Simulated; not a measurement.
# (110) slab of rocksalt BaO, 13.6 Å thick as cut, bare faces

Wanted: surface relaxation, gap and band-edge positions (PBEsol, HSE06 and r²SCAN).

All numbers are computed with an electronic-structure code (PAW, plane waves).

## 1. The starting cell

16 atoms (8 O, 8 Ba); a = 3.882 Å, b = 5.490 Å, c = 26.588 Å, α = 90.00°, β = 90.00°, γ = 90.00°. All atoms were shaken off their sites by about 0.02 Å along each axis.

Steps to follow: (2) PBEsol relaxation at a 6×4×1 mesh, on 7 threads of Arm Neoverse-V2; (3) HSE06 single point at a 4×3×1 mesh, on 7 threads of Arm Neoverse-V2; (4) r²SCAN single point at a 4×3×1 mesh, on 7 threads of Arm Neoverse-V2.

## 2. Relaxation of the positions (PBEsol)

in.yaml reads:

```yaml
crystal:
  lattice:
    - [2.745189, -2.745189, 0.000000]
    - [0.000000, 0.000000, 5.490378]
    - [-18.800550, -18.800550, 0.000000]
  atoms:
    - { symbol: O, position: [0.497164, 0.995867, 0.755545] }
    - { symbol: O, position: [0.505307, 0.006889, 0.462782] }
    - { symbol: O, position: [0.497081, 0.000667, 0.608871] }
    - { symbol: O, position: [0.491992, 0.996980, 0.316435] }
    - { symbol: O, position: [0.000109, 0.495671, 0.537028] }
    - { symbol: O, position: [0.005157, 0.503735, 0.244290] }
    - { symbol: O, position: [0.004645, 0.499756, 0.681677] }
    - { symbol: O, position: [0.000081, 0.498861, 0.390206] }
    - { symbol: Ba, position: [0.007631, 0.005962, 0.537101] }
    - { symbol: Ba, position: [0.003882, 0.003596, 0.244946] }
    - { symbol: Ba, position: [0.002472, 0.002801, 0.683001] }
    - { symbol: Ba, position: [0.000364, 0.001101, 0.389325] }
    - { symbol: Ba, position: [0.498338, 0.501687, 0.753437] }
    - { symbol: Ba, position: [0.500413, 0.506574, 0.463708] }
    - { symbol: Ba, position: [0.501344, 0.502060, 0.610574] }
    - { symbol: Ba, position: [0.506678, 0.497960, 0.318216] }
kpoints:
  mp_grid: { grid: [6, 4, 1] }
hamiltonian:
  xc: pbesol
scf:
  occupations: { method: fermi_dirac, width: 0.01 }
relax:
  f_tol: 0.03
  max_steps: 80
  escape_saddle: false
  adjacent_minimum: "off"
output:
  forces: true
  eigenvalues: true
  populations: true
```

After this run come: Single point with HSE06; r²SCAN single point.

Before running it: what results should come out? Wanted: for each run, top filled to lowest empty; top filled below vacuum.

**Answer**, as computed:

| level | time | k points | top filled to lowest empty (eV) | top filled below vacuum (eV) |
| --- | --- | --- | --- | --- |
| PBEsol, relaxation | 73 s (7 CPU threads) | 6×4×1 | 1.74 | 2.70 |
| HSE06 | 3.1 min (7 CPU threads) | 4×3×1 | 2.48 | 3.28 |
| r²SCAN | 17 s (7 CPU threads) | 4×3×1 | 2.04 | 2.71 |

```
     quantity                             value
   relaxation  8 recorded steps, 1.02 eV gained
largest shift                       0.44 Å (O6)
   mean bonds                      Ba–O 2.733 Å
```

**Reading.** Relaxation gains 1.02 eV, with shifts up to 0.44 Å (O6). At the same k points, r²SCAN gives a spacing 0.45 eV smaller than the 2.48 eV of HSE06. The relaxation ran on other k points, so part of any difference from the later rows can come from the mesh. The price of HSE06 is about 11 times the time of r²SCAN here.
